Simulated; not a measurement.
# YCrO4: the cost of one run

Computed with an electronic-structure code (DFT PBE, scalar-relativistic, plane waves, PAW, unless a step's input says otherwise).

4 further runs of the same task are left out: 4 set aside as unsound or not needed.

## (1) Starting point

The structure is tetragonal, space group I4_1/amd (No. 141). The conventional cell has a = 7.173 Å, b = 7.173 Å, c = 6.273 Å, α = 90.00°, β = 90.00°, γ = 90.00°. Y (site symmetry -4m2) is surrounded by 8 O at 2.33 to 2.43 Å. Cr (site symmetry -4m2) is surrounded by 4 O at 1.70 Å. O (site symmetry m) is surrounded by 1 Cr at 1.70 Å and 2 Y at 2.33 to 2.43 Å.

As a file:

```cif
data_structure
_symmetry_space_group_name_H-M 'P 1'
_symmetry_Int_Tables_number 1
_cell_length_a 5.9634
_cell_length_b 5.9634
_cell_length_c 5.9634
_cell_angle_alpha 106.057
_cell_angle_beta 106.057
_cell_angle_gamma 116.538
_cell_volume 161.37
loop_
_atom_site_label
_atom_site_type_symbol
_atom_site_fract_x
_atom_site_fract_y
_atom_site_fract_z
_atom_site_occupancy
Y1 Y 0.00000 0.00000 0.00000 1
Y2 Y 0.75000 0.25000 0.50000 1
Cr1 Cr 0.50000 0.50000 0.00000 1
Cr2 Cr 0.25000 0.75000 0.50000 1
O1 O 0.50912 0.32633 0.18279 1
O2 O 0.07633 0.39354 0.31721 1
O3 O 0.14354 0.32633 0.81721 1
O4 O 0.07633 0.75912 0.68279 1
O5 O 0.24088 0.92367 0.31721 1
O6 O 0.67367 0.49088 0.81721 1
O7 O 0.60646 0.92367 0.68279 1
O8 O 0.67367 0.85646 0.18279 1
```

This cell comes from an earlier session at PBE: 13.447 Å³/atom at 0.01 GPa, on a 8×8×8 mesh.

## (2) Antiferromagnetic, in the cell as typed

File input.yaml:

```yaml
crystal:
  lattice:
    - [-3.5864590684, 3.5864590684, 3.1363095318]
    - [3.5864590684, -3.5864590684, 3.1363095318]
    - [3.5864590684, 3.5864590684, -3.1363095318]
  atoms:
    - { symbol: "Y", position: [0.0, 0.0, 0.0] }
    - { symbol: "Y", position: [0.75, 0.25, 0.5] }
    - { symbol: Cr, position: [0.5, 0.5, 0.0], spin: 2.0 }
    - { symbol: Cr, position: [0.25, 0.75, 0.5], spin: -2.0 }
    - { symbol: O, position: [0.5091211079, 0.3263288529, 0.182792255] }
    - { symbol: O, position: [0.0763288529, 0.3935365978, 0.317207745] }
    - { symbol: O, position: [0.1435365978, 0.3263288529, 0.817207745] }
    - { symbol: O, position: [0.0763288529, 0.7591211079, 0.682792255] }
    - { symbol: O, position: [0.2408788921, 0.9236711471, 0.317207745] }
    - { symbol: O, position: [0.6736711471, 0.4908788921, 0.817207745] }
    - { symbol: O, position: [0.6064634022, 0.9236711471, 0.682792255] }
    - { symbol: O, position: [0.6736711471, 0.8564634022, 0.182792255] }
basis:
  ecutwfc: 420
  ecutrho_ratio: 4
kpoints:
  mp_grid: { grid: [8, 8, 8] }
hamiltonian:
  xc: pbe
scf:
  occupations: { method: gaussian, width: 0.05 }
  lower_state_search: "off"
output:
  forces: true
  stress: true
  eigenvalues: true
  populations: true
magnetization:
  spin_polarized: true
```

Command:

```sh
dft run input.yaml --threads 4 --pin off --max-ram 10240MiB --backend cpu --events-out ev --progress --plain --runs-dir out
```

Q: Estimate wall time and peak memory on 4 threads of Arm Neoverse V2, shared host.

About 63 s, with a peak of 1.1 GiB.
